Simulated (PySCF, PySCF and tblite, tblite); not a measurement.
# C2H13B2NSi2: a path driven as rotation about a bond, and NMR exchange, part 2 of 3

PySCF and tblite. Atoms count from 0. The steps go on from the part before.

## Step 7: Saddle search, leg 2

What the job is given:

```
{"job": {"xc": "GFN2-xTB", "basis": "xTB", "kind": "saddle"}, "charge": 0, "multiplicity": 1}
B      0.064639    -2.281588    -0.765139
N      0.082685    -1.036307    -0.093329
Si     1.534166    -0.603771     0.848590
Si     2.277871     1.504229     0.267222
B     -1.037948    -0.134048    -0.110405
C     -1.157510     1.049694     0.942258
C     -2.153730    -0.170271    -1.238132
H     -0.911942    -2.694122    -1.258732
H      1.034505    -2.938757    -0.794188
H      2.534178    -1.641976     0.566301
H      1.172405    -0.794892     2.268080
H      2.072023     2.489791     1.335273
H      1.651550     2.072841    -0.933850
H      3.723466     1.517397     0.010339
H     -0.525501     0.953444     1.821809
H     -2.181854     1.163849     1.291908
H     -0.899283     1.994240     0.460617
H     -3.115673     0.195303    -0.882824
H     -2.312927    -1.143274    -1.690500
H     -1.851119     0.498220    -2.045299
```

Log:

```text
step      E/eV     max force
  0    -539.23076   0.0334
  1    -539.23235   0.1374
  2    -539.23167   0.0476
  3    -539.23255   0.0272
  4    -539.23326   0.0858
  5    -539.23288   0.0122
  6    -539.23347   0.0142
  7    -539.23394   0.0316
  8    -539.23441   0.0541
  9    -539.23493   0.0442
 10    -539.23485   0.1322
 11    -539.23520   0.0287
 12    -539.23550   0.0260
 13    -539.23596   0.0259
 14    -539.23677   0.0222
 15    -539.23788   0.0530
 16    -539.23741   0.0060
 17    -539.23803   0.0119
 18    -539.23860   0.0163
 19    -539.23907   0.0247
 20    -539.23937   0.0529
 21    -539.23921   0.0100
 22    -539.23948   0.0037
 23    -539.12743   1.5133
 24    -539.23693   0.3609
 25    -539.24123   0.0844
 26    -539.24206   0.0606
 27    -539.24356   0.0902
 28    -539.24586   0.0820
 29    -539.24601   0.0853
 30    -539.24503   0.1621
 31    -539.24644   0.0582
 32    -539.24630   0.0478
 33    -539.24605   0.0832
 34    -539.24672   0.0903
 35    -539.24726   0.1284
 36    -539.24839   0.0559
 37    -539.24646   0.3388
 38    -539.24977   0.0991
 39    -539.25147   0.0500
 40    -539.25310   0.0855
 41    -539.25450   0.0888
 42    -539.25607   0.1076
 43    -539.25688   0.2226
 44    -539.25731   0.0542
 45    -539.25877   0.0533
 46    -539.26041   0.0808
 47    -539.26176   0.0997
 48    -539.26306   0.0605
 49    -539.26464   0.0791
 50    -539.26539   0.1128
 51    -539.26608   0.1040
 52    -539.26640   0.0925
 53    -539.26643   0.1530
 54    -539.26787   0.0411
 55    -539.26784   0.0476
 56    -539.26699   0.1185
 57    -539.26751   0.0554
 58    -539.26797   0.0119
 59    -539.26846   0.0144
 60    -539.26847   0.0646
 61    -539.26860   0.0030
lowest wavenumbers (cm-1): 24.8 37.0 87.1 99.3 120.7 138.4
```

Point group C1; 0 imaginary modes.

## Step 8: Saddle search, leg 2

What the job is given:

```
{"job": {"xc": "GFN2-xTB", "basis": "xTB", "kind": "saddle"}, "charge": 0, "multiplicity": 1}
B      0.055634    -2.296179    -0.751538
N      0.086228    -1.042555    -0.096850
Si     1.540637    -0.604574     0.836514
Si     2.262688     1.513886     0.269297
B     -1.028309    -0.132550    -0.119970
C     -1.150747     1.042243     0.942786
C     -2.142203    -0.160718    -1.250702
H     -0.928571    -2.699277    -1.237870
H      1.017956    -2.964955    -0.775480
H      2.539158    -1.642076     0.551358
H      1.199613    -0.794413     2.261820
H      2.046057     2.485881     1.348009
H      1.634174     2.097937    -0.923421
H      3.708328     1.538014     0.014463
H     -0.501117     0.949674     1.810222
H     -2.172400     1.129319     1.310777
H     -0.920250     1.995627     0.466188
H     -3.109401     0.183046    -0.889144
H     -2.287594    -1.127076    -1.721533
H     -1.849880     0.528748    -2.044927
```

Log:

```text
step      E/eV     max force
  0    -539.23019   0.0268
  1    -539.23416   0.0642
  2    -539.23191   0.0206
  3    -539.23407   0.0322
  4    -539.23484   0.1264
  5    -539.23401   0.0340
  6    -539.23464   0.0254
  7    -539.23567   0.0216
  8    -539.23677   0.0236
  9    -539.23794   0.0270
 10    -539.23856   0.0629
 11    -539.23829   0.0171
 12    -539.23882   0.0121
 13    -539.23947   0.0115
 14    -539.24030   0.0164
 15    -539.24078   0.0373
 16    -539.24062   0.0037
lowest wavenumbers (cm-1): -87.5 17.8 46.4 87.1 100.8 118.0
```

Point group C1; 1 imaginary mode, 88i cm⁻¹, carried by H19, H18, H17. It was not shown to link both ends.

## Step 9: Shieldings, start: CAM-B3LYP/pcSseg-1 in chloroform

What the job is given:

```
{"job": {"kind": "nmr", "xc": "CAM-B3LYP", "basis": "pcSseg-1", "solvent": "chloroform", "pop": false}, "charge": 0, "multiplicity": 1}
B     -0.183271    -2.014831     1.237047
N      0.031230    -0.960763     0.320716
Si     1.616608    -0.773624    -0.460262
Si     2.366649     1.386592    -0.131033
B     -1.034334    -0.059926    -0.034167
C     -2.232054     0.248168     0.956757
C     -1.018030     0.689601    -1.432459
H     -1.244361    -2.205944     1.691755
H      0.704916    -2.725645     1.519572
H      1.458939    -1.192108    -1.867296
H      2.491984    -1.786875     0.143065
H      1.504005     2.210646     0.726877
H      2.503957     2.127818    -1.391542
H      3.699502     1.421760     0.483171
H     -1.982866     0.097273     2.003781
H     -3.074252    -0.407306     0.734718
H     -2.598646     1.266798     0.839651
H     -2.003785     1.050029    -1.719956
H     -0.641219     0.073463    -2.246190
H     -0.370121     1.565552    -1.377240
```

Log:

```text
coarse grid: 16720 points
cycle   1  E = -767.3020636845  dE =  4.336e-01  |g| = 4.951e-01  |ddm| = 3.745e+00
cycle   2  E = -767.3153767051  dE = -1.331e-02  |g| = 4.786e-01  |ddm| = 6.832e-01
cycle   3  E = -767.3642281149  dE = -4.885e-02  |g| = 7.662e-02  |ddm| = 3.508e-01
cycle   4  E = -767.3653291265  dE = -1.101e-03  |g| = 3.419e-02  |ddm| = 7.529e-02
cycle   5  E = -767.3656027732  dE = -2.736e-04  |g| = 3.342e-03  |ddm| = 2.979e-02
cycle   6  E = -767.3656061317  dE = -3.358e-06  |g| = 9.905e-04  |ddm| = 5.581e-03
final grid: 149512 points
cycle   7  E = -767.4072992773  dE = -3.187e-05  |g| = 4.961e-03  |ddm| = 2.054e-02
cycle   8  E = -767.4072999666  dE = -6.893e-07  |g| = 4.731e-03  |ddm| = 6.892e-03
cycle   9  E = -767.4073048246  dE = -4.858e-06  |g| = 6.275e-04  |ddm| = 3.210e-03
cycle  10  E = -767.4073049004  dE = -7.577e-08  |g| = 1.628e-04  |ddm| = 4.955e-04
cycle  11  E = -767.4073049068  dE = -6.434e-09  |g| = 3.490e-05  |ddm| = 1.856e-04
cycle  12  E = -767.4073049072  dE = -3.477e-10  |g| = 6.688e-06  |ddm| = 4.486e-05
converged SCF energy = -767.4073049072

GIAO shielding tensors (ppm)
atom      isotropic    diamagn.    paramagn.     s11        s22        s33       span
  0 B       47.124     194.669    -147.545     10.013     20.405    110.954    100.941
  1 N       81.554     330.845    -249.291    -73.755     60.161    258.256    332.011
  2 Si     374.150     880.534    -506.384    305.834    368.419    448.196    142.362
  3 Si     453.554     880.561    -427.007    425.247    461.844    473.570     48.323
  4 B       30.732     190.061    -159.329    -32.720     19.385    105.531    138.252
  5 C      171.214     252.707     -81.493    159.723    165.479    188.439     28.716
  6 C      174.596     255.975     -81.379    160.894    175.151    187.743     26.849
  7 H       26.306      31.987      -5.681     23.550     25.895     29.473      5.923
  8 H       26.251      31.327      -5.076     23.631     26.161     28.963      5.331
  9 H       26.433      30.423      -3.989     23.595     25.226     30.480      6.885
 10 H       26.677      30.209      -3.532     23.347     25.627     31.056      7.708
 11 H       28.544      30.868      -2.324     25.025     27.980     32.628      7.603
 12 H       28.293      29.728      -1.436     25.047     26.587     33.244      8.198
 13 H       28.373      29.061      -0.688     24.922     25.855     34.343      9.421
 14 H       31.202      32.725      -1.523     27.215     29.964     36.426      9.212
 15 H       30.764      30.046       0.718     27.201     28.689     36.401      9.199
 16 H       30.882      31.700      -0.818     27.222     30.201     35.223      8.002
 17 H       30.694      31.569      -0.875     26.451     29.512     36.119      9.668
 18 H       30.885      32.991      -2.106     26.223     30.581     35.851      9.628
 19 H       31.281      33.488      -2.208     26.740     30.663     36.439      9.699
```

Wall time 45 s (1 thread of Intel Xeon Platinum 8488C, shared host); peak memory 1.1 GiB.

Key values: HOMO -9.30 eV, LUMO 0.26 eV; dipole 1.06 D.

## Step 10: Shieldings, saddle of leg 1: CAM-B3LYP/pcSseg-1 in chloroform

What the job is given:

```
{"job": {"kind": "nmr", "xc": "CAM-B3LYP", "basis": "pcSseg-1", "solvent": "chloroform", "pop": false}, "charge": 0, "multiplicity": 1}
B     -0.401026    -2.374486     0.446068
N      0.044511    -1.089284     0.117361
Si     1.743208    -0.654919     0.008481
Si     2.088046     1.572853     0.507551
B     -0.944987    -0.073906    -0.207121
C     -1.420783     0.951508     0.897589
C     -1.527050    -0.006843    -1.675836
H     -1.552551    -2.608431     0.439960
H      0.378930    -3.199662     0.736748
H      2.164068    -0.983802    -1.371987
H      2.451598    -1.579583     0.904123
H      1.848854     1.954484     1.904822
H      1.291550     2.507468    -0.298329
H      3.488633     1.922757     0.243572
H     -0.790849     0.965983     1.784174
H     -2.424883     0.678428     1.223806
H     -1.494264     1.967316     0.513637
H     -2.470832     0.528259    -1.748699
H     -1.658353    -0.995178    -2.111640
H     -0.813819     0.517038    -2.314279
```

Log:

```text
coarse grid: 16720 points
cycle   1  E = -767.2902001485  dE =  4.489e-01  |g| = 5.141e-01  |ddm| = 3.767e+00
cycle   2  E = -767.3002609307  dE = -1.006e-02  |g| = 5.130e-01  |ddm| = 7.246e-01
cycle   3  E = -767.3558025434  dE = -5.554e-02  |g| = 8.267e-02  |ddm| = 3.868e-01
cycle   4  E = -767.3571529458  dE = -1.350e-03  |g| = 3.330e-02  |ddm| = 8.246e-02
cycle   5  E = -767.3574166788  dE = -2.637e-04  |g| = 3.321e-03  |ddm| = 3.092e-02
cycle   6  E = -767.3574200177  dE = -3.339e-06  |g| = 1.091e-03  |ddm| = 5.612e-03
final grid: 149512 points
cycle   7  E = -767.3987646054  dE = -3.035e-05  |g| = 5.020e-03  |ddm| = 1.699e-02
cycle   8  E = -767.3987650294  dE = -4.240e-07  |g| = 4.894e-03  |ddm| = 6.738e-03
cycle   9  E = -767.3987702343  dE = -5.205e-06  |g| = 6.860e-04  |ddm| = 3.425e-03
cycle  10  E = -767.3987703268  dE = -9.253e-08  |g| = 1.430e-04  |ddm| = 5.243e-04
cycle  11  E = -767.3987703324  dE = -5.637e-09  |g| = 3.464e-05  |ddm| = 1.767e-04
cycle  12  E = -767.3987703328  dE = -3.859e-10  |g| = 7.100e-06  |ddm| = 4.937e-05
converged SCF energy = -767.3987703328

GIAO shielding tensors (ppm)
atom      isotropic    diamagn.    paramagn.     s11        s22        s33       span
  0 B       59.046     195.698    -136.652     26.629     27.646    122.864     96.235
  1 N       83.752     334.596    -250.844    -54.410    110.497    195.168    249.578
  2 Si     388.853     880.853    -492.000    341.583    373.122    451.853    110.270
  3 Si     458.852     880.661    -421.810    449.142    456.389    471.024     21.882
  4 B       19.101     189.774    -170.673    -56.660      9.197    104.764    161.424
  5 C      167.848     254.041     -86.193    149.171    167.313    187.058     37.887
  6 C      168.524     252.858     -84.334    147.170    168.332    190.069     42.898
  7 H       27.073      31.479      -4.407     24.333     26.813     30.072      5.740
  8 H       26.748      31.389      -4.642     24.374     26.596     29.273      4.898
  9 H       26.753      30.156      -3.403     23.163     25.422     31.674      8.512
 10 H       26.644      29.936      -3.292     23.576     25.384     30.974      7.398
 11 H       28.337      30.116      -1.779     25.131     26.665     33.215      8.084
 12 H       28.471      30.885      -2.414     24.863     27.937     32.614      7.751
 13 H       28.578      28.781      -0.203     25.360     25.716     34.658      9.298
 14 H       31.286      34.055      -2.769     27.794     30.972     35.090      7.296
 15 H       30.728      30.611       0.117     27.172     28.320     36.692      9.520
 16 H       30.605      32.338      -1.733     28.072     29.270     34.473      6.401
 17 H       30.534      30.930      -0.397     26.890     29.539     35.172      8.283
 18 H       31.180      31.495      -0.315     27.306     29.905     36.328      9.022
 19 H       31.005      31.856      -0.851     27.966     29.601     35.448      7.483
```

Run time: 53 s. Hardware: 1 thread of Intel Xeon Platinum 8488C, shared host; peak memory 1.1 GiB.

Key values: HOMO -8.83 eV, LUMO 0.54 eV; dipole 1.49 D.

The fields below are evaluated on a grid from the run's orbitals.

Frontier orbitals at CAM-B3LYP/pcSseg-1, with the share of their density that lies nearest to each atom:

```csv
orbital,energy (eV),lies on
HOMO,-8.83,"N1 39 %; B0 10 %; C5, C6 about 8 % each"
LUMO,0.54,B4 34 %; B0 10 %; Si2 7 %
```

ELF in a plane through or near 5 of the atoms.

Values, 10 rows by 14 columns:
```
0.00 0.00 0.00 0.00 0.00 0.00 0.00 0.00 0.00 0.00 0.00 0.00 0.00 0.00
0.00 0.00 0.00 0.00 0.00 0.00 0.00 0.28 0.55 0.01 0.00 0.00 0.00 0.00
0.00 0.00 0.00 0.00 0.85 0.99 0.03 1.00 1.00 0.18 0.02 0.00 0.00 0.00
0.00 0.00 0.00 0.00 0.69 0.99 0.16 0.33 0.69 0.99 1.00 0.06 0.00 0.00
0.00 0.00 0.01 0.05 0.18 0.34 0.40 0.80 0.44 0.80 0.85 0.01 0.00 0.00
0.00 0.00 0.04 0.74 0.92 0.36 0.02 0.39 0.52 0.04 0.00 0.00 0.00 0.00
0.00 0.00 0.02 0.89 0.95 0.17 0.20 0.27 0.59 0.21 0.00 0.00 0.00 0.00
0.00 0.00 0.00 0.02 0.03 0.01 0.47 1.00 0.60 0.05 0.00 0.00 0.00 0.00
0.00 0.00 0.00 0.00 0.00 0.00 0.00 0.09 0.01 0.00 0.00 0.00 0.00 0.00
0.00 0.00 0.00 0.00 0.00 0.00 0.00 0.00 0.00 0.00 0.00 0.00 0.00 0.00
```
The map spans 13.0 Å across and 11.3 Å up, centred on the molecule. Atoms in the plane (x, y in Å): B0 (1.2, 2.0), C5 (0.6, -1.4), H7 (2.3, 1.7), H8 (0.8, 3.1), H16 (0.3, -2.4).

log10 of the density (e/Å³) in the same plane.

Ten even steps from '0' (-4.0) to '9' (1.4):
```
0000000000000000000000000000
0000000000000111110000000000
0000000011111233322100000000
0000000123333345543210000000
0000001234544467754321000000
0000012345665567766543200000
0000012345665567977653200000
0000122345555677777753200000
0001233445555677655543200000
0012344555555566654332100000
0012345666544566654321000000
0012356776545677754321000000
0012345665545688765321000000
0001234444445677654320000000
0000122333334676543210000000
0000001111123444422100000000
0000000000001222210000000000
0000000000000000000000000000
0000000000000000000000000000
0000000000000000000000000000
```
The map spans 13.0 Å across and 11.3 Å up, centred on the molecule. Atoms in the plane (x, y in Å): B0 (1.2, 2.0), C5 (0.6, -1.4), H7 (2.3, 1.7), H8 (0.8, 3.1), H16 (0.3, -2.4).

On the surface of density 0.002 e/bohr³ the electrostatic potential runs from -0.52 to 1.44 V.

## Step 11: Shieldings, end: CAM-B3LYP/pcSseg-1 in chloroform

What the job is given:

```
{"job": {"kind": "nmr", "xc": "CAM-B3LYP", "basis": "pcSseg-1", "solvent": "chloroform", "pop": false}, "charge": 0, "multiplicity": 1}
B      0.382277    -1.610660    -1.345602
N      0.089312    -0.807706    -0.223008
Si     1.370657    -0.527601     0.976175
Si     2.661259     1.284483     0.348965
B     -1.169718    -0.125568    -0.099805
C     -1.262437     1.242067     0.698513
C     -2.501150    -0.714754    -0.724740
H     -0.407642    -1.768620    -2.194240
H      1.447720    -2.094556    -1.442074
H      2.098016    -1.802942     1.066699
H      0.669858    -0.399957     2.266930
H      2.510273     2.422987     1.265927
H      2.350245     1.807078    -0.989032
H      4.095782     0.974575     0.346459
H     -1.466848     1.037381     1.749633
H     -2.077967     1.869527     0.343998
H     -0.347317     1.831961     0.664414
H     -3.377616    -0.447406    -0.137101
H     -2.486155    -1.795366    -0.838604
H     -2.657721    -0.294548    -1.718130
```

Log:

```text
coarse grid: 16720 points
cycle   1  E = -767.3026703212  dE =  4.318e-01  |g| = 4.997e-01  |ddm| = 3.743e+00
cycle   2  E = -767.3146255941  dE = -1.196e-02  |g| = 4.896e-01  |ddm| = 6.906e-01
cycle   3  E = -767.3658971510  dE = -5.127e-02  |g| = 7.669e-02  |ddm| = 3.623e-01
cycle   4  E = -767.3670011451  dE = -1.104e-03  |g| = 3.425e-02  |ddm| = 7.547e-02
cycle   5  E = -767.3672765938  dE = -2.754e-04  |g| = 3.394e-03  |ddm| = 3.051e-02
cycle   6  E = -767.3672800413  dE = -3.447e-06  |g| = 9.280e-04  |ddm| = 5.568e-03
final grid: 149512 points
cycle   7  E = -767.4086597134  dE = -3.114e-05  |g| = 5.225e-03  |ddm| = 1.879e-02
cycle   8  E = -767.4086601329  dE = -4.194e-07  |g| = 5.144e-03  |ddm| = 7.129e-03
cycle   9  E = -767.4086657987  dE = -5.666e-06  |g| = 6.724e-04  |ddm| = 3.414e-03
cycle  10  E = -767.4086658874  dE = -8.866e-08  |g| = 1.534e-04  |ddm| = 5.115e-04
cycle  11  E = -767.4086658932  dE = -5.881e-09  |g| = 3.378e-05  |ddm| = 1.781e-04
cycle  12  E = -767.4086658936  dE = -3.167e-10  |g| = 6.631e-06  |ddm| = 4.543e-05
converged SCF energy = -767.4086658936

GIAO shielding tensors (ppm)
atom      isotropic    diamagn.    paramagn.     s11        s22        s33       span
  0 B       48.129     196.306    -148.177     10.797     18.635    114.955    104.157
  1 N       80.856     331.383    -250.527    -72.418     58.419    256.566    328.984
  2 Si     378.161     880.882    -502.721    330.538    360.210    443.735    113.197
  3 Si     451.601     880.302    -428.700    421.548    457.852    475.404     53.857
  4 B       31.832     189.404    -157.572    -29.038     20.022    104.511    133.549
  5 C      173.904     255.759     -81.855    162.721    171.984    187.006     24.285
  6 C      173.154     251.793     -78.639    161.891    167.637    189.936     28.045
  7 H       26.259      32.745      -6.486     23.405     26.157     29.217      5.812
  8 H       26.286      31.779      -5.493     23.391     26.193     29.273      5.881
  9 H       26.734      30.133      -3.399     23.523     25.386     31.294      7.771
 10 H       26.852      31.093      -4.241     23.532     26.620     30.404      6.872
 11 H       28.206      29.499      -1.293     24.900     26.552     33.165      8.265
 12 H       28.450      30.333      -1.883     25.306     27.185     32.859      7.553
 13 H       28.277      28.805      -0.527     24.954     25.784     34.094      9.141
 14 H       30.918      31.905      -0.987     26.835     29.931     35.988      9.153
 15 H       30.757      31.858      -1.101     26.531     29.660     36.080      9.549
 16 H       31.383      35.117      -3.735     25.989     31.029     37.130     11.141
 17 H       30.956      30.334       0.622     26.972     30.256     35.641      8.670
 18 H       31.250      31.522      -0.272     26.951     30.078     36.720      9.769
 19 H       30.834      30.573       0.261     27.508     28.724     36.269      8.761
```

Run time: 41 s. Hardware: 1 thread of Intel Xeon Platinum 8488C, shared host; peak memory 1.1 GiB.

In short: HOMO -9.09 eV, LUMO 0.23 eV; dipole 1.12 D.

(Continued in part 3 of 3.)
